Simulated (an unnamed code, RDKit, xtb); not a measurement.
**C4H9BO2S: which of the isomers drawn lies lowest?**

Which of a sample of isomers of C4H9BO2S is the most stable in the gas at 298.15 K, and what are its properties? The sample is small against all isomers, and the most stable one of this formula need not be in it.

Plan: many cheap relaxations first (GFN2-xTB), then density-functional screening, relaxation at PBE0-D3(BJ)/def2-SVP, vibrations (at GFN2-xTB) and a final energy. The numbers are computed, not measured.

**1. Drawing up candidates**

Isomers were taken from a list of plausible structures; this is a sample, not all of them. That gives 12 candidates.

| label | SMILES | spin |
| --- | --- | --- |
| c130 | CS[C@@H]1CCOBO1 | singlet |
| c177 | OB(O)[C@@H]1CCSC1 | singlet |
| c214 | CO[C@@H]1COB(C)S1 | singlet |
| c225 | CSB1OCCCO1 | singlet |
| c252 | CCB1OCOCS1 | singlet |
| c288 | COCB1OCCS1 | singlet |
| c298 | OB(O)C[C@@H]1CCS1 | singlet |
| c347 | C/C=C/SCB(O)O | singlet |
| c608 | CSB(O)OC1CC1 | singlet |
| c644 | COB(O)SC1CC1 | singlet |
| c677 | SCC[C@@H]1COBO1 | singlet |
| c963 | COB(OC)C(C)=S | singlet |

Candidates are built by distance geometry, with a force field where one applies, in up to four conformers (letters a to d).

**2. Cheap relaxation of all starts**

All 46 starts are relaxed the same way. One of them, c963a (taken from a list of plausible isomers, embedded by distance geometry and UFF), in full:

File start.xyz:

```xyz
17
c963a
C     -1.542994     0.607616     1.905782
C      0.380200    -0.205547    -1.751175
C      1.165949    -1.279672     1.374283
C      1.683529    -0.899016     2.672089
B      0.098516    -0.380090     0.613580
O     -0.403504     0.905458     1.135394
O     -0.396437    -0.820966    -0.737370
S      1.485224    -2.590372     0.856055
H     -1.377762    -0.083388     2.762801
H     -2.389930     0.275996     1.264336
H     -1.883756     1.599264     2.369264
H      0.024065    -0.485329    -2.712971
H      1.447887    -0.547589    -1.649660
H      0.377748     0.899216    -1.686403
H      2.669169    -1.314539     2.926788
H      1.767143     0.236372     2.769814
H      0.934443    -1.233210     3.498447
```

The run is started by

```
$ xtb start.xyz --gfn 2 --opt
```

Standard output, cut to the lines that bear on the results:

```text
* xtb version 6.7.1
[...]
          :  # basis functions                  47          :
[...]
          :  # electrons                        46          :
[...]
          :  Hamiltonian                  GFN2-xTB          :
[...]
          :  net charge                          0          :
          :  unpaired electrons                  0          :
[...]
   *** convergence criteria satisfied after 12 iterations ***
[...]
   *** GEOMETRY OPTIMIZATION CONVERGED AFTER 85 ITERATIONS ***
[...]
   *** convergence criteria satisfied after 3 iterations ***
[...]
         ::                     SUMMARY                     ::
         :::::::::::::::::::::::::::::::::::::::::::::::::::::
         :: total energy             -25.806870310821 Eh    ::
         :: gradient norm              0.000587026555 Eh/a0 ::
         :: HOMO-LUMO gap              1.187465489683 eV    ::
         ::.................................................::
         :: SCC energy               -26.055125808735 Eh    ::
         :: -> isotropic ES            0.067019250321 Eh    ::
         :: -> anisotropic ES          0.000894181896 Eh    ::
         :: -> anisotropic XC          0.008205880056 Eh    ::
         :: -> dispersion             -0.011386911504 Eh    ::
         :: repulsion energy           0.248255497914 Eh    ::
         :: add. restraining           0.000000000000 Eh    ::
         :: total charge               0.000000000000 e     ::
         :::::::::::::::::::::::::::::::::::::::::::::::::::::
[...]
        23        2.0000           -0.3457193              -9.4075 (HOMO)
        24                         -0.3020807              -8.2200 (LUMO)
[...]
          | TOTAL ENERGY              -25.806870310821 Eh   |
          | GRADIENT NORM               0.000587026555 Eh/α |
          | HOMO-LUMO GAP               1.187465489683 eV   |
           -------------------------------------------------
[...]
```

**3. What the search left**

46 of the 46 relaxations converged; 11 ended on a minimum already found. 35 distinct structures remain, the lowest 22 here:

| label | start | SMILES after | spin | energy (kcal/mol) |
| --- | --- | --- | --- | --- |
| c225c | drawn | CSB1OCCCO1 | singlet | 0.0 |
| c130a | drawn | CS[C@@H]1CCOBO1 | singlet | 7.2 |
| c130c | drawn | CS[C@@H]1CCOBO1 | singlet | 8.1 |
| c677c | drawn | SCC[C@@H]1COBO1 | singlet | 8.6 |
| c130b | drawn | CS[C@@H]1CCOBO1 | singlet | 8.8 |
| c677b | drawn | SCC[C@@H]1COBO1 | singlet | 8.8 |
| c130d | drawn | CS[C@@H]1CCOBO1 | singlet | 9.4 |
| c677a | drawn | SCC[C@@H]1COBO1 | singlet | 9.7 |
| c177c | drawn | OB(O)[C@@H]1CCSC1 | singlet | 9.7 |
| c677d | drawn | SCC[C@@H]1COBO1 | singlet | 9.9 |
| c177a | drawn | OB(O)[C@@H]1CCSC1 | singlet | 10.8 |
| c177b | drawn | OB(O)[C@@H]1CCSC1 | singlet | 10.9 |
| c177d | drawn | OB(O)[C@@H]1CCSC1 | singlet | 11.3 |
| c608b | drawn | CSB(O)OC1CC1 | singlet | 18.4 |
| c608d | drawn | CSB(O)OC1CC1 | singlet | 18.7 |
| c298b | drawn | OB(O)C[C@@H]1CCS1 | singlet | 21.1 |
| c608a | drawn | CSB(O)OC1CC1 | singlet | 21.3 |
| c644c | drawn | COB(O)SC1CC1 | singlet | 21.6 |
| c298a | drawn | OB(O)C[C@@H]1CCS1 | singlet | 22.8 |
| c298c | drawn | OB(O)C[C@@H]1CCS1 | singlet | 23.2 |
| c644b | drawn | COB(O)SC1CC1 | singlet | 24.3 |
| c644a | drawn | COB(O)SC1CC1 | singlet | 24.3 |

**4. Single points on the low minima**

A choice of the minima (the low ones first, few conformers of a pattern, up to a cap) and the lowest that fell apart get a single point at r2SCAN-D4/def2-SVP on the tight-binding geometry, and one at HF/STO-3G for comparison. The lowest singlets are also tried as triplets at the same geometry (label ending in t). Within 30 kcal/mol but not screened, among others: c130b, c130d, c677a, c677d, c177b, c177d, c608a, c298c, c644a, c644d and 2 more. The first, c225c:

File input.yaml:

```yaml
basis:
  gaussian:
    orbitals: def2-SVP
crystal:
  periodic: [false, false, false]
  atoms:
    - symbol: C
      position_ang: [1.100071, 2.435465, 1.005365]
    - symbol: C
      position_ang: [0.411439, -2.639704, 0.230210]
    - symbol: C
      position_ang: [-0.846893, -2.109540, -0.455028]
    - symbol: C
      position_ang: [-1.386012, -0.929175, 0.350737]
    - symbol: B
      position_ang: [0.918717, -0.330144, 0.608560]
    - symbol: O
      position_ang: [1.350253, -1.604921, 0.457633]
    - symbol: O
      position_ang: [-0.387272, 0.050131, 0.566495]
    - symbol: S
      position_ang: [2.164623, 0.953857, 0.880419]
    - symbol: H
      position_ang: [0.597281, 2.597677, 0.057837]
    - symbol: H
      position_ang: [0.372272, 2.289404, 1.795933]
    - symbol: H
      position_ang: [1.754380, 3.268473, 1.236515]
    - symbol: H
      position_ang: [0.157018, -3.093092, 1.196772]
    - symbol: H
      position_ang: [0.913093, -3.389022, -0.389428]
    - symbol: H
      position_ang: [-1.599489, -2.893255, -0.528914]
    - symbol: H
      position_ang: [-0.586276, -1.765317, -1.458087]
    - symbol: H
      position_ang: [-2.205427, -0.431581, -0.177420]
    - symbol: H
      position_ang: [-1.751106, -1.270896, 1.327798]
hamiltonian:
  xc: r2scan
  dispersion: d4
scf:
  lower_state_search: "off"
```

The run is started by

```
$ dft run input.yaml --threads 4 --pin off --max-ram 7830MiB --events-out events.jsonl --progress --plain --runs-dir runs
```

Standard output, cut to the lines that bear on the results:

```text
Warning: RAYON_NUM_THREADS=4 ignored (pool sized by the plan → 4); use --threads N
Functional definition: r2SCAN
  name "r2SCAN"
[...]
1799 factors; their error is unknown
[...]
mean field -19887.89891232 eV, -730.8668045256 hartree, gradient 2.5e-6 eV, S^2 0.000000; 0 other end points of the search recorded, 0 dependent functions left out
reference -19887.89892431 eV, -730.8668049665 hartree; 35, 35 occupied and 126, 126 virtual orbitals, 1799 factors
Total energy: -19888.01324897 eV, -730.8710063200 hartree
Checks for a lower state left out: stability, starts, cluster_reference, orbital_swaps, neighbouring_geometries, increment
```

Wall time 2.6 s (4 threads of Arm Neoverse V1, shared host); peak memory 0.23 GiB.

Relative energies in kcal/mol, each column from its lowest structure that stays in one piece:

| label | SMILES | spin | GFN2-xTB | HF/STO-3G | r2SCAN-D4/def2-SVP |
| --- | --- | --- | --- | --- | --- |
| c177c | OB(O)[C@@H]1CCSC1 | singlet | 9.7 | 22.5 | 0.0 |
| c225c | CSB1OCCCO1 | singlet | 0.0 | 0.0 | 0.0 |
| c177a | OB(O)[C@@H]1CCSC1 | singlet | 10.8 | 25.0 | 2.6 |
| c298b | OB(O)C[C@@H]1CCS1 | singlet | 21.1 | 40.9 | 14.6 |
| c298a | OB(O)C[C@@H]1CCS1 | singlet | 22.8 | 44.2 | 18.7 |
| c608d | CSB(O)OC1CC1 | singlet | 18.7 | 48.9 | 19.2 |
| c608b | CSB(O)OC1CC1 | singlet | 18.4 | 48.9 | 19.3 |
| c644c | COB(O)SC1CC1 | singlet | 21.6 | 48.7 | 19.7 |
| c130a | CS[C@@H]1CCOBO1 | singlet | 7.2 | 22.7 | 23.0 |
| c644b | COB(O)SC1CC1 | singlet | 24.3 | 50.8 | 23.0 |
| c677b | SCC[C@@H]1COBO1 | singlet | 8.8 | 26.1 | 24.0 |
| c130c | CS[C@@H]1CCOBO1 | singlet | 8.1 | 22.3 | 24.2 |
| c677c | SCC[C@@H]1COBO1 | singlet | 8.6 | 26.6 | 25.8 |
| c214a | CO[C@@H]1COB(C)S1 | singlet | 26.6 | 31.7 | 30.5 |
| c252b | CCB1OCOCS1 | singlet | 27.9 | 33.5 | 31.0 |
| c252a | CCB1OCOCS1 | singlet | 27.6 | 33.6 | 31.4 |
| c177ct | OB(O)[C@@H]1CCSC1 | triplet | – | – | 114.6 |
| c225ct | CSB1OCCCO1 | triplet | – | – | 135.6 |

Measured from c177c, GFN2-xTB misplaces c677c by 27 kcal/mol against r2SCAN-D4/def2-SVP, so minima dropped on its energies alone could hide the lowest isomer.

**5. Refinement at PBE0-D3(BJ)/def2-SVP**

5 candidates are relaxed at PBE0-D3(BJ)/def2-SVP (chosen among the lowest in one piece, one conformer a pattern). The first, c177c:

File input.yaml:

```yaml
crystal:
  periodic: [false, false, false]
  atoms:
    - symbol: C
      position_ang: [0.268808, -0.210363, 0.880127]
    - symbol: C
      position_ang: [1.202120, -0.974317, -0.064001]
    - symbol: C
      position_ang: [0.350910, -2.023086, -0.759321]
    - symbol: C
      position_ang: [-0.924494, 0.188363, 0.017125]
    - symbol: B
      position_ang: [0.974062, 1.021586, 1.642610]
    - symbol: O
      position_ang: [0.323064, 2.159332, 1.998890]
    - symbol: O
      position_ang: [2.276167, 0.909914, 1.959926]
    - symbol: S
      position_ang: [-1.255756, -1.220384, -1.107858]
    - symbol: H
      position_ang: [-0.600946, 2.230379, 1.768798]
    - symbol: H
      position_ang: [2.635941, 1.667538, 2.424060]
    - symbol: H
      position_ang: [-0.086329, -0.925256, 1.633789]
    - symbol: H
      position_ang: [1.618440, -0.283335, -0.799283]
    - symbol: H
      position_ang: [2.025504, -1.431597, 0.482567]
    - symbol: H
      position_ang: [0.159353, -2.881197, -0.114041]
    - symbol: H
      position_ang: [0.773628, -2.366089, -1.701245]
    - symbol: H
      position_ang: [-0.701672, 1.057226, -0.604961]
    - symbol: H
      position_ang: [-1.830916, 0.375384, 0.591486]
basis:
  gaussian: {orbitals: def2-SVP}
hamiltonian: {xc: {name: PBE0}, dispersion: d3bj}
scf: {lower_state_search: "off"}
relax: {f_tol: 0.006}
```

The run is started by

```
$ dft run input.yaml --threads 4 --pin off --max-ram 7830MiB --events-out events.jsonl --progress --plain --runs-dir runs
```

Standard output:

```text
Warning: RAYON_NUM_THREADS=4 ignored (pool sized by the plan → 4); use --threads N
The last accepted step is kept in runs//last_step.txt (removed where the run ends without a failure and the disk answers)
Functional definition: PBE0
  name "PBE0"
  parameter a = 0.25
  parameter kappa = 0.804
  parameter beta = 0.06672455060314922
  exchange = (1 - a)*pbe_x(kappa = kappa, mu = beta*pi^2/3) + a*exact_x
  correlation = pbe_c(beta = beta)
these checks for a lower state are left out or cut short: stability, starts, cluster_reference, orbital_swaps, neighbouring_geometries, increment
1785 factors; integrals over basis functions are off by at most 2.6e-4 eV
mean field evaluation 1: about -19868.4415 eV, gradient 7.4e1 eV
mean field evaluation 2: about -19861.1900 eV, gradient 9.4e1 eV
mean field evaluation 4: about -19879.6157 eV, gradient 1.9e0 eV
mean field evaluation 8: about -19879.6926 eV, gradient 1.2e-1 eV
mean field evaluation 16: about -19879.6927 eV, gradient 1.7e-5 eV
mean field -19879.69265891 eV, -730.5652302752 hartree, gradient 4.9e-6 eV, S^2 0.000000; 0 other end points of the search recorded, 0 dependent functions left out
the calculation of the forces begins
reference -19879.69268809 eV, -730.5652313475 hartree; 35, 35 occupied and 126, 126 virtual orbitals, 1785 factors
relax step   1: F+E_penalty+E_count = -19880.09368689 eV  Δ(F+E_penalty+E_count) = +0.000e0 eV  max|allowed force component| = 7.149e-1 eV/Å  Δτ_max = 0.0000 Å  (16 SCF iters, accepted)
these checks for a lower state are left out or cut short: stability, starts, cluster_reference, orbital_swaps, neighbouring_geometries, increment
1785 factors; integrals over basis functions are off by at most 2.7e-4 eV
mean field -19879.73058748 eV, -730.5666241245 hartree, gradient 2.5e-6 eV, S^2 0.000000; 0 other end points of the search recorded, 0 dependent functions left out
the calculation of the forces begins
reference -19879.73061663 eV, -730.5666251956 hartree; 35, 35 occupied and 126, 126 virtual orbitals, 1785 factors
relax step   2: F+E_penalty+E_count = -19880.13145087 eV  Δ(F+E_penalty+E_count) = -3.776e-2 eV  max|allowed force component| = 3.303e-1 eV/Å  Δτ_max = 0.0378 Å  (20 SCF iters, accepted)
these checks for a lower state are left out or cut short: stability, starts, cluster_reference, orbital_swaps, neighbouring_geometries, increment
1785 factors; integrals over basis functions are off by at most 2.7e-4 eV
mean field evaluation 32: about -19879.7385 eV, gradient 2.7e-6 eV
mean field -19879.73848144 eV, -730.5669142222 hartree, gradient 2.6e-6 eV, S^2 0.000000; 0 other end points of the search recorded, 0 dependent functions left out
the calculation of the forces begins
reference -19879.73851049 eV, -730.5669152897 hartree; 35, 35 occupied and 126, 126 virtual orbitals, 1785 factors
relax step   3: F+E_penalty+E_count = -19880.13919450 eV  Δ(F+E_penalty+E_count) = -7.744e-3 eV  max|allowed force component| = 1.953e-1 eV/Å  Δτ_max = 0.0322 Å  (19 SCF iters, accepted)
[... from here on, the SCF cycles and remarks between the steps are left out ...]
relax step   4: F+E_penalty+E_count = -19880.11868963 eV  Δ(F+E_penalty+E_count) = +2.050e-2 eV  max|allowed force component| = 4.852e-1 eV/Å  Δτ_max = 0.1069 Å  (19 SCF iters, rejected (line search))
relax step   5: F+E_penalty+E_count = -19880.14114776 eV  Δ(F+E_penalty+E_count) = -1.953e-3 eV  max|allowed force component| = 1.398e-1 eV/Å  Δτ_max = 0.0535 Å  (20 SCF iters, accepted)
relax step   6: F+E_penalty+E_count = -19880.14349744 eV  Δ(F+E_penalty+E_count) = -2.350e-3 eV  max|allowed force component| = 3.975e-2 eV/Å  Δτ_max = 0.0159 Å  (20 SCF iters, accepted)
relax step   7: F+E_penalty+E_count = -19880.14359600 eV  Δ(F+E_penalty+E_count) = -9.855e-5 eV  max|allowed force component| = 1.114e-2 eV/Å  Δτ_max = 0.0036 Å  (14 SCF iters, accepted)
relax step   8: F+E_penalty+E_count = -19880.14367064 eV  Δ(F+E_penalty+E_count) = -7.464e-5 eV  max|allowed force component| = 1.159e-2 eV/Å  Δτ_max = 0.0197 Å  (21 SCF iters, accepted)
relax step   9: F+E_penalty+E_count = -19880.14390228 eV  Δ(F+E_penalty+E_count) = -2.316e-4 eV  max|allowed force component| = 2.515e-2 eV/Å  Δτ_max = 0.0628 Å  (19 SCF iters, accepted)
relax step  10: F+E_penalty+E_count = -19880.14397174 eV  Δ(F+E_penalty+E_count) = -6.946e-5 eV  max|allowed force component| = 1.054e-1 eV/Å  Δτ_max = 0.0885 Å  (20 SCF iters, accepted)
relax step  11: F+E_penalty+E_count = -19880.14428236 eV  Δ(F+E_penalty+E_count) = -3.106e-4 eV  max|allowed force component| = 5.488e-2 eV/Å  Δτ_max = 0.0151 Å  (15 SCF iters, accepted)
relax step  12: F+E_penalty+E_count = -19880.14466391 eV  Δ(F+E_penalty+E_count) = -3.816e-4 eV  max|allowed force component| = 2.645e-2 eV/Å  Δτ_max = 0.0370 Å  (20 SCF iters, accepted)
relax step  13: F+E_penalty+E_count = -19880.14508354 eV  Δ(F+E_penalty+E_count) = -4.196e-4 eV  max|allowed force component| = 9.942e-2 eV/Å  Δτ_max = 0.1297 Å  (18 SCF iters, accepted)
relax step  14: F+E_penalty+E_count = -19880.14521986 eV  Δ(F+E_penalty+E_count) = -1.363e-4 eV  max|allowed force component| = 8.372e-2 eV/Å  Δτ_max = 0.0274 Å  (20 SCF iters, accepted)
relax step  15: F+E_penalty+E_count = -19880.14565705 eV  Δ(F+E_penalty+E_count) = -4.372e-4 eV  max|allowed force component| = 3.949e-2 eV/Å  Δτ_max = 0.0228 Å  (20 SCF iters, accepted)
relax step  16: F+E_penalty+E_count = -19880.14602864 eV  Δ(F+E_penalty+E_count) = -3.716e-4 eV  max|allowed force component| = 3.649e-2 eV/Å  Δτ_max = 0.0474 Å  (19 SCF iters, accepted)
relax step  17: F+E_penalty+E_count = -19880.14520855 eV  Δ(F+E_penalty+E_count) = +8.201e-4 eV  max|allowed force component| = 1.965e-1 eV/Å  Δτ_max = 0.1808 Å  (18 SCF iters, rejected (line search))
relax step  18: F+E_penalty+E_count = -19880.14663949 eV  Δ(F+E_penalty+E_count) = -6.109e-4 eV  max|allowed force component| = 4.182e-2 eV/Å  Δτ_max = 0.0882 Å  (20 SCF iters, accepted)
relax step  19: F+E_penalty+E_count = -19880.14679375 eV  Δ(F+E_penalty+E_count) = -1.543e-4 eV  max|allowed force component| = 9.650e-2 eV/Å  Δτ_max = 0.0983 Å  (19 SCF iters, accepted)
relax step  20: F+E_penalty+E_count = -19880.14711348 eV  Δ(F+E_penalty+E_count) = -3.197e-4 eV  max|allowed force component| = 5.035e-2 eV/Å  Δτ_max = 0.0060 Å  (14 SCF iters, accepted)
relax step  21: F+E_penalty+E_count = -19880.14740813 eV  Δ(F+E_penalty+E_count) = -2.947e-4 eV  max|allowed force component| = 3.049e-2 eV/Å  Δτ_max = 0.0295 Å  (20 SCF iters, accepted)
relax step  22: F+E_penalty+E_count = -19880.14769505 eV  Δ(F+E_penalty+E_count) = -2.869e-4 eV  max|allowed force component| = 6.976e-2 eV/Å  Δτ_max = 0.1039 Å  (18 SCF iters, accepted)
relax step  23: F+E_penalty+E_count = -19880.14784763 eV  Δ(F+E_penalty+E_count) = -1.526e-4 eV  max|allowed force component| = 1.063e-1 eV/Å  Δτ_max = 0.0803 Å  (19 SCF iters, accepted)
relax step  24: F+E_penalty+E_count = -19880.14806176 eV  Δ(F+E_penalty+E_count) = -2.141e-4 eV  max|allowed force component| = 5.199e-2 eV/Å  Δτ_max = 0.0257 Å  (20 SCF iters, accepted)
relax step  25: F+E_penalty+E_count = -19880.14813261 eV  Δ(F+E_penalty+E_count) = -7.084e-5 eV  max|allowed force component| = 2.431e-2 eV/Å  Δτ_max = 0.0131 Å  (14 SCF iters, accepted)
relax step  26: F+E_penalty+E_count = -19880.14820280 eV  Δ(F+E_penalty+E_count) = -7.019e-5 eV  max|allowed force component| = 8.268e-3 eV/Å  Δτ_max = 0.0289 Å  (20 SCF iters, accepted)
relax step  27: F+E_penalty+E_count = -19880.14823640 eV  Δ(F+E_penalty+E_count) = -3.360e-5 eV  max|allowed force component| = 1.606e-2 eV/Å  Δτ_max = 0.0408 Å  (19 SCF iters, accepted)
relax step  28: F+E_penalty+E_count = -19880.14824486 eV  Δ(F+E_penalty+E_count) = -8.456e-6 eV  max|allowed force component| = 1.247e-2 eV/Å  Δτ_max = 0.0089 Å  (13 SCF iters, accepted)
relax step  29: F+E_penalty+E_count = -19880.14824541 eV  Δ(F+E_penalty+E_count) = -5.506e-7 eV  max|allowed force component| = 8.035e-3 eV/Å  Δτ_max = 0.0095 Å  (13 SCF iters, accepted)
these checks for a lower state are left out or cut short: stability, starts, cluster_reference, orbital_swaps, neighbouring_geometries, increment
1785 factors; integrals over basis functions are off by at most 2.6e-4 eV
mean field -19879.74644924 eV, -730.5672070336 hartree, gradient 1.5e-6 eV, S^2 0.000000; 0 other end points of the search recorded, 0 dependent functions left out
the calculation of the forces begins
reference -19879.74647830 eV, -730.5672081015 hartree; 35, 35 occupied and 126, 126 virtual orbitals, 1785 factors
relax step  30: F+E_penalty+E_count = -19880.14824842 eV  Δ(F+E_penalty+E_count) = -3.012e-6 eV  max|allowed force component| = 5.407e-3 eV/Å  Δτ_max = 0.0011 Å  (13 SCF iters, accepted)
Total energy: -19880.14827748 eV, -730.5819739488 hartree
Atom 0 at     0.277277    -0.229267     0.922425 Å, force     0.000242     0.000116     0.001468 eV/Å
Atom 1 at     1.182973    -0.891406    -0.123529 Å, force     0.000878    -0.000059     0.000963 eV/Å
Atom 2 at     0.350678    -1.967046    -0.807537 Å, force    -0.000341     0.001143     0.000476 eV/Å
Atom 3 at    -1.024471     0.091243     0.195045 Å, force    -0.000213    -0.001137     0.001161 eV/Å
Atom 4 at     0.983321     0.988390     1.652901 Å, force     0.000473     0.005407    -0.004089 eV/Å
Atom 5 at     0.594260     2.290464     1.523523 Å, force     0.001039    -0.003126     0.001987 eV/Å
Atom 6 at     2.054338     0.717601     2.443153 Å, force     0.000093    -0.003991     0.000132 eV/Å
Atom 7 at    -1.334168    -1.274120    -0.987551 Å, force    -0.000688    -0.000071    -0.000657 eV/Å
Atom 8 at    -0.165726     2.398405     0.944230 Å, force    -0.001933     0.000303    -0.001645 eV/Å
Atom 9 at     2.421846     1.521412     2.827930 Å, force     0.000336     0.001373     0.001131 eV/Å
Atom 10 at     0.063875    -0.989075     1.696626 Å, force    -0.000185    -0.000318    -0.000113 eV/Å
Atom 11 at     1.503241    -0.143150    -0.869297 Å, force    -0.000148     0.000211     0.000033 eV/Å
Atom 12 at     2.092791    -1.311053     0.332275 Å, force    -0.000074    -0.000067    -0.000245 eV/Å
Atom 13 at     0.304013    -2.882125    -0.196445 Å, force     0.000063    -0.000179     0.000339 eV/Å
Atom 14 at     0.736485    -2.236240    -1.801554 Å, force     0.000132    -0.000073    -0.000324 eV/Å
Atom 15 at    -0.950660     1.031222    -0.382126 Å, force     0.000318     0.000330    -0.000243 eV/Å
Atom 16 at    -1.882189     0.178842     0.878596 Å, force     0.000009     0.000138    -0.000373 eV/Å
Dipole moment:     0.172831     0.267601     0.122391 e Å
Checks for a lower state left out: stability, starts, cluster_reference, orbital_swaps, neighbouring_geometries, increment
```

Wall time 94 s (4 threads of Arm Neoverse V1, shared host); peak memory 0.46 GiB.

Energy change by step (eV): 0.0000, -0.0378, -0.0455, -0.0250, -0.0475, -0.0498, -0.0499, -0.0500, -0.0502, -0.0503, -0.0506, -0.0510, -0.0514, -0.0515, -0.0520, -0.0523, -0.0515, -0.0530, -0.0531, -0.0534, -0.0537, -0.0540, -0.0542, -0.0544, -0.0544, -0.0545, -0.0545, -0.0546, -0.0546, -0.0546.

After the run. Some bond lengths: C1–C2 1.534 Å, C2–C3 1.522 Å, C1–C4 1.525 Å, C1–B5 1.586 Å, B5–O6 1.365 Å, B5–O7 1.358 Å, C3–S8 1.831 Å, C4–S8 1.833 Å, O6–H9 0.962 Å, O7–H10 0.964 Å, C1–H11 1.106 Å, C2–H12 1.104 Å, C2–H13 1.101 Å, C3–H14 1.101 Å, C3–H15 1.100 Å, C4–H16 1.106 Å. Some angles: C1–C2–C3 106.8°, C2–C1–C4 105.6°, C2–C1–B5 112.5°, C4–C1–B5 116.0°, C2–C3–S8 106.3°, C1–C4–S8 107.2°, C1–B5–O6 124.2°, C1–B5–O7 117.8°, O6–B5–O7 118.0°, C3–S8–C4 93.6°.

(Continued in part 2 of 2.)
